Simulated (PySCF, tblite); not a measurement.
# C5H4ClFSe+ (doublet): geometry, infrared bands and EPR parameters

What infrared bands and EPR parameters should C5H4ClFSe+ (doublet) (`FC[C+]1[CH]C=C(Cl)[Se]1`) show?

Programs: tblite 0.8.0 and PySCF 2.14.0, with density-fitted response routines of our own. Each step states its level of theory. These are calculated values for one molecule in the gas phase, unless marked as measured. Atoms are numbered from 0 throughout.

### 1 The molecule as given

12 atoms, charge 1, multiplicity 2; geometry from: force field or distance geometry start.

Bonds of the start (Å): F0–C1 1.39, C1–C2 1.47, C2–C3 1.48, C3–C4 1.43, C4–C5 1.33, C5–Cl6 1.75, C5–Se7 1.97, Se7–C2 1.97, C1–H8 1.14, C1–H9 1.11, C3–H10 1.11, C4–H11 1.12.

### 2 Relaxing the molecule with GFN2-xTB

Job settings and geometry (Å):

```
{"job": {"kind": "relax", "xc": "GFN2-xTB", "basis": "xTB"}, "charge": 1, "multiplicity": 2}
F      2.880900     0.949200    -0.194200
C      2.131200    -0.118300     0.285600
C      0.711500    -0.029000    -0.089700
C     -0.441400    -0.909000     0.181100
C     -1.726300    -0.288400     0.190500
C     -1.867500     0.879200    -0.432000
Cl    -3.304700     1.864000    -0.595200
Se    -0.116300     1.409900    -1.152000
H      2.114300    -0.043400     1.421400
H      2.611900    -1.072600    -0.015400
H     -0.360100    -1.901100    -0.304900
H     -2.632400    -0.741200     0.678800
```

The run is started by

```sh
OMP_NUM_THREADS=1 python probes_run.py task.json out
```

One launch serves the whole session: the jobs run in the order shown.

Log:

```text
step      E/eV     max force
  0    -670.14267    3.290
  1    -670.46276    1.414
  2    -670.66146    1.321
  3    -670.90884    1.454
  4    -671.05263    1.352
  5    -671.24524    1.326
  6    -671.34225    1.126
  7    -671.46736    1.009
  8    -671.52217    0.886
  9    -671.57336    0.586
 10    -671.60711    0.509
 11    -671.63272    0.504
 12    -671.65242    0.533
 13    -671.67765    0.457
 14    -671.70574    0.496
 15    -671.72675    0.454
 16    -671.74095    0.431
 17    -671.75356    0.385
 18    -671.76474    0.345
 19    -671.77796    0.304
 20    -671.79099    0.314
 21    -671.80091    0.263
 22    -671.80650    0.182
 23    -671.81045    0.175
 24    -671.81571    0.210
 25    -671.82074    0.182
 26    -671.82370    0.149
 27    -671.82524    0.110
 28    -671.82668    0.120
 29    -671.82871    0.144
 30    -671.83106    0.139
 31    -671.83307    0.124
 32    -671.83471    0.108
 33    -671.83658    0.132
 34    -671.83879    0.161
 35    -671.84059    0.121
 36    -671.84164    0.082
 37    -671.84228    0.091
 38    -671.84285    0.065
 39    -671.84328    0.042
 40    -671.84351    0.038
 41    -671.84366    0.040
 42    -671.84384    0.035
 43    -671.84407    0.043
 44    -671.84428    0.042
 45    -671.84443    0.039
 46    -671.84457    0.037
 47    -671.84476    0.042
 48    -671.84504    0.057
 49    -671.84537    0.068
 50    -671.84569    0.066
 51    -671.84601    0.053
 52    -671.84633    0.047
 53    -671.84663    0.041
 54    -671.84684    0.031
 55    -671.84698    0.029
 56    -671.84709    0.023
 57    -671.84717    0.022
 58    -671.84722    0.016
 59    -671.84724    0.012
 60    -671.84726    0.011
 61    -671.84727    0.009
```

Hardware: 1 thread of Arm Neoverse V2, shared host.

Relaxation path: (not every step is listed)

| step | energy from step 0 (eV) | largest force (eV/Å) |
| --- | --- | --- |
| 0 | 0.0000 | 3.2904 |
| 1 | -0.3201 | 1.4138 |
| 2 | -0.5188 | 1.3207 |
| 3 | -0.7662 | 1.4542 |
| 4 | -0.9100 | 1.3523 |
| 5 | -1.1026 | 1.3264 |
| 6 | -1.1996 | 1.1261 |
| 7 | -1.3247 | 1.0090 |
| 8 | -1.3795 | 0.8861 |
| 12 | -1.5098 | 0.5333 |
| 16 | -1.5983 | 0.4312 |
| 20 | -1.6483 | 0.3140 |
| 24 | -1.6730 | 0.2103 |
| 28 | -1.6840 | 0.1195 |
| 32 | -1.6920 | 0.1079 |
| 36 | -1.6990 | 0.0817 |
| 40 | -1.7008 | 0.0379 |
| 44 | -1.7016 | 0.0417 |
| 48 | -1.7024 | 0.0568 |
| 52 | -1.7037 | 0.0470 |
| 56 | -1.7044 | 0.0230 |
| 57 | -1.7045 | 0.0216 |
| 58 | -1.7046 | 0.0156 |
| 59 | -1.7046 | 0.0116 |
| 60 | -1.7046 | 0.0114 |
| 61 | -1.7046 | 0.0090 |

Distances of close pairs at the start and the end, largest changes first:

| bond | before (Å) | after (Å) | change (Å) |
| --- | --- | --- | --- |
| C2–Se7 | 1.971 | 1.830 | -0.141 |
| C5–Cl6 | 1.750 | 1.657 | -0.093 |
| C2–C3 | 1.475 | 1.405 | -0.071 |
| C4–C5 | 1.331 | 1.391 | +0.061 |
| C4–H11 | 1.124 | 1.077 | -0.047 |
| C3–C4 | 1.427 | 1.385 | -0.042 |
| C1–H8 | 1.138 | 1.100 | -0.038 |
| C5–Se7 | 1.966 | 1.932 | -0.035 |

The end geometry stands in the next job.

### 3 Infrared spectrum with GFN2-xTB

Job settings and geometry (Å):

```
{"job": {"kind": "ir", "xc": "GFN2-xTB", "basis": "xTB"}, "charge": 1, "multiplicity": 2}
F      2.667095     0.985609    -0.236629
C      2.029253    -0.154270     0.163272
C      0.576726     0.069941     0.003978
C     -0.455276    -0.838621     0.290634
C     -1.733115    -0.365653     0.043405
C     -1.774580     0.935127    -0.448243
Cl    -3.136671     1.791252    -0.843355
Se    -0.003797     1.683744    -0.634855
H      2.313222    -0.351785     1.207563
H      2.397581    -0.983088    -0.459293
H     -0.255125    -1.826270     0.673301
H     -2.624115    -0.946672     0.214194
```

Log:

```text
mode    cm-1     km/mol
  1      66.9      1.20
  2     118.7     12.84
  3     130.2      2.63
  4     198.9      0.40
  5     262.8      0.89
  6     290.8      3.44
  7     392.5     12.34
  8     427.8      2.54
  9     488.7      3.94
 10     496.3      0.01
 11     581.3      2.02
 12     627.9      0.77
 13     794.2     33.09
 14     856.6      1.02
 15     886.0      4.17
 16     893.5     41.67
 17    1041.9     76.47
 18    1066.5     34.71
 19    1120.0      1.26
 20    1132.8      0.89
 21    1145.2     18.41
 22    1225.8      3.83
 23    1280.1      0.94
 24    1357.3    184.35
 25    1364.7     13.46
 26    1418.4     29.74
 27    2871.1      7.06
 28    2890.5     73.64
 29    3107.6      5.26
 30    3118.1     30.10
```

Hardware: 1 thread of Arm Neoverse V2, shared host.

The strongest bands and the atoms that carry them (share of the mass-weighted mode):

| cm⁻¹ | km/mol | atoms |
| --- | --- | --- |
| 794 | 33.1 | H10 39 %, H11 36 %, C3 11 % |
| 894 | 41.7 | C5 49 %, C4 25 % |
| 1042 | 76.5 | C1 50 %, F0 36 % |
| 1066 | 34.7 | H11 40 %, H10 17 %, C2 12 %, C3 11 % |
| 1357 | 184.3 | H9 41 %, H8 41 % |
| 1418 | 29.7 | C3 46 %, C2 27 % |
| 2890 | 73.6 | H8 48 %, H9 48 % |
| 3118 | 30.1 | H11 59 %, H10 32 % |

### 4 g tensor and hyperfine couplings: B3LYP/def2-TZVP-core+pcH-1

Same as in step 3 but for these lines:

```diff
@@ -1,2 +1,2 @@
-{"job": {"kind": "ir", "xc": "GFN2-xTB", "basis": "xTB"}, "charge": 1, "multiplicity": 2}
+{"job": {"kind": "epr", "basis": "pcH-1"}, "charge": 1, "multiplicity": 2}
 F      2.667095     0.985609    -0.236629
```

Level: UKS B3LYP, def2-TZVP-core on Se, pcH-1 on C Cl F H, non-relativistic, mean-field spin-orbit, GIAO.

Log:

```text
UKS, coarse grid
  cycle   1  E = -3154.16339323  |g| = 1.52e+00
  cycle   2  E = -3154.01046456  |g| = 9.69e-01
  cycle   3  E = -3154.11466025  |g| = 6.28e-01
  cycle   4  E = -3154.25567480  |g| = 1.71e-01
  cycle   5  E = -3154.26553054  |g| = 7.29e-02
  cycle   6  E = -3154.26809018  |g| = 2.16e-02
  cycle   7  E = -3154.26829218  |g| = 6.95e-03
  cycle   8  E = -3154.26832396  |g| = 3.17e-03
  cycle   9  E = -3154.26833752  |g| = 1.43e-03
  cycle  10  E = -3154.26833760  |g| = 8.22e-04
UKS, final grid
  cycle   1  E = -3154.26836993  |g| = 1.18e-03
  cycle   2  E = -3154.26836842  |g| = 2.28e-03
  cycle   3  E = -3154.26837096  |g| = 2.61e-04
  cycle   4  E = -3154.26837104  |g| = 2.00e-04
  cycle   5  E = -3154.26837117  |g| = 1.31e-04
  cycle   6  E = -3154.26837119  |g| = 4.13e-05
  cycle   7  E = -3154.26837119  |g| = 1.91e-05
E = -3154.26837119 Eh   <S^2> = 0.7595 (exact 0.7500)
g shifts (ppm)      1          2          3
  rmc          -177       -177       -177
  gc             37         -4         35
  oz_so       -2843      -1229      10315
  total       -2983      -1410      10173
hyperfine (MHz)  atom isotope    a_iso     a_fc   dipolar eigenvalues
    0   19F      -3.20      -3.56    -10.61     -2.02     12.62
    1   13C     -15.26     -15.29     -2.75     -0.78      3.53
    2   13C      29.89      29.55    -29.77    -29.59     59.35
    3   13C       2.23       2.38    -13.58    -12.59     26.17
    4   13C     -10.92     -10.82     -3.89     -2.70      6.59
    5   13C      42.62      42.96    -35.40    -34.29     69.69
    6  35Cl       7.99       7.88    -36.49    -31.91     68.39
    7  77Se      11.38       9.49     -6.85     -2.24      9.09
    8    1H      70.05      70.05     -3.54     -1.57      5.11
    9    1H      69.97      69.97     -3.54     -1.57      5.11
   10    1H     -11.96     -11.97     -7.60     -2.88     10.48
   11    1H      -3.58      -3.56     -3.35     -3.33      6.68
```

Wall time 3.7 min (1 thread of Arm Neoverse V2, shared host); peak memory 1.3 GiB.

Principal g values 1.99934, 2.00091, 2.01249; g(iso) = 2.00425, against 2.00232 for a free electron.

Mean a(iso) over the nuclei that a row names, and the largest dipolar term of the row (other rows stand at the frozen geometry):

| nuclei | isotope | a(iso) (MHz) | a(iso) (G, at g = 2.0023) | largest dipolar term (MHz) |
| --- | --- | --- | --- | --- |
| H8, H9 | 1H | 70.0 | 25.0 | 5.1 |
| C5 | 13C | 42.6 | 15.2 | 69.7 |
| C2 | 13C | 29.9 | 10.7 | 59.4 |
| C1 | 13C | -15.3 | -5.4 | 3.5 |
| H10 | 1H | -12.0 | -4.3 | 10.5 |
| Se7 | 77Se | 11.4 | 4.1 | 9.1 |
| C4 | 13C | -10.9 | -3.9 | 6.6 |
| Cl6 | 35Cl | 8.0 | 2.9 | 68.4 |
| H11 | 1H | -3.6 | -1.3 | 6.7 |
| F0 | 19F | -3.2 | -1.1 | 12.6 |
| C3 | 13C | 2.2 | 0.8 | 26.2 |

Mulliken spin populations:

| atom | value (e) |
| --- | --- |
| F0 | 0.00 |
| C1 | -0.02 |
| C2 | 0.35 |
| C3 | 0.13 |
| C4 | 0.01 |
| C5 | 0.39 |
| Cl6 | 0.16 |
| Se7 | -0.06 |
| H8 | 0.03 |
| H9 | 0.03 |
| H10 | -0.01 |
| H11 | 0.00 |

In first order the couplings over 0.8 MHz of 1H, 35Cl, 19F give 96 distinct lines over 65.2 G, if the averaged nuclei exchange fast; the same motion can average rows kept apart here too.

The fields below are evaluated on a grid from the run's orbitals.

ELF in a plane through or near 10 of the atoms.

Ten even steps from '0' (0.00) to '9' (1.00):
```
0000000000000000000000000000
0000000000000000000000000000
0000000000002565200001000000
0000000000016888510045310000
0000000121017867610278740000
0000002566106342420389862000
0000026838304256364557274100
0000026847116421783867286100
0000001576457863638477986200
0000000315788250375536875100
0000001662674875625510121000
0000000453226723843870000000
0000000111004633859996000000
0000000000028996349998100000
0000000000069997006995000000
0000000000059996000330000000
0000000000005871000000000000
0000000000000000000000000000
0000000000000000000000000000
0000000000000000000000000000
```
The map spans 12.1 Å across and 9.1 Å up, centred on the molecule. Atoms in the plane (x, y in Å): F0 (-2.5, 1.4), C1 (-2.0, 0.1), C2 (-0.6, 0.2), C3 (0.3, -1.0), C4 (1.7, -0.6), C5 (1.9, 0.7), Cl6 (3.4, 1.4), Se7 (0.3, 1.8), H10 (-0.1, -2.0), H11 (2.4, -1.4).

log10 of the density (e/Å³) in the same plane.

Values, 10 rows by 14 columns:
```
-4.0 -4.0 -4.0 -4.0 -4.0 -4.0 -3.6 -3.3 -3.6 -4.0 -4.0 -4.0 -4.0 -4.0
-4.0 -4.0 -4.0 -4.0 -3.4 -2.9 -2.0 -1.5 -1.9 -2.6 -2.3 -2.3 -3.1 -4.0
-4.0 -4.0 -4.0 -2.0 -1.2 -1.6 -0.8 -0.1 -0.6 -1.6 -0.9 -0.9 -1.9 -3.3
-4.0 -4.0 -2.6 -0.6  1.9 -0.5 -0.3  2.2  0.0 -0.4  0.2  0.5 -1.0 -2.6
-4.0 -4.0 -2.8 -1.0  0.3 -0.1  0.1 -0.1 -0.2  2.1  0.1  0.1 -1.1 -2.6
-4.0 -4.0 -2.9 -1.4  0.1  0.0  0.2  0.1  0.1  0.3 -0.9 -1.6 -2.2 -3.5
-4.0 -4.0 -3.3 -2.0 -1.2 -1.4 -0.5  0.8  0.1  0.2 -0.3 -2.3 -3.6 -4.0
-4.0 -4.0 -4.0 -3.5 -2.9 -2.3 -0.8 -0.2 -1.3 -1.2 -1.4 -2.9 -4.0 -4.0
-4.0 -4.0 -4.0 -4.0 -4.0 -3.2 -2.1 -1.9 -2.6 -2.9 -3.1 -4.0 -4.0 -4.0
-4.0 -4.0 -4.0 -4.0 -4.0 -4.0 -4.0 -4.0 -4.0 -4.0 -4.0 -4.0 -4.0 -4.0
```
The map spans 12.1 Å across and 9.1 Å up, centred on the molecule. Atoms in the plane (x, y in Å): F0 (-2.5, 1.4), C1 (-2.0, 0.1), C2 (-0.6, 0.2), C3 (0.3, -1.0), C4 (1.7, -0.6), C5 (1.9, 0.7), Cl6 (3.4, 1.4), Se7 (0.3, 1.8), H10 (-0.1, -2.0), H11 (2.4, -1.4).

On the surface of density 0.002 e/bohr³ the electrostatic potential runs from 2.49 V near F0 to 5.73 V near H10.

The spin density lies nearest to C2, C5 about 27 % each; Cl6 16 %; C3 11 %.

### 5 What came out

| quantity | value |
| --- | --- |
| strongest single infrared mode (GFN2-xTB) | 1357 cm⁻¹, 184 km/mol |
| zero-point energy (GFN2-xTB) | 45.3 kcal/mol |
| g(iso) (B3LYP) | 2.00425 |
| ⟨S²⟩ | 0.760 (exact 0.75) |
| largest a(iso) (averaged by class) | 1H on H8, H9, 70.0 MHz |

What this shows: Over 61 steps the energy fell by 1.705 eV; of the close pairs, C2–Se7 changed most, 1.971 to 1.830 Å. All 30 modes are real, so the xTB geometry is a minimum. The strongest single mode, at 1357 cm⁻¹, moves mainly H9 and H8. Unscaled tight-binding wavenumbers are off by several per cent, some by more. Its intensities can rank the bands wrongly. The largest spin populations lie on C5 (0.39 e), C2 (0.35 e). The isotropic g lies 1.9 ppt above the free-electron value. The hyperfine terms hold no scalar relativity, which the heavier nuclei need.
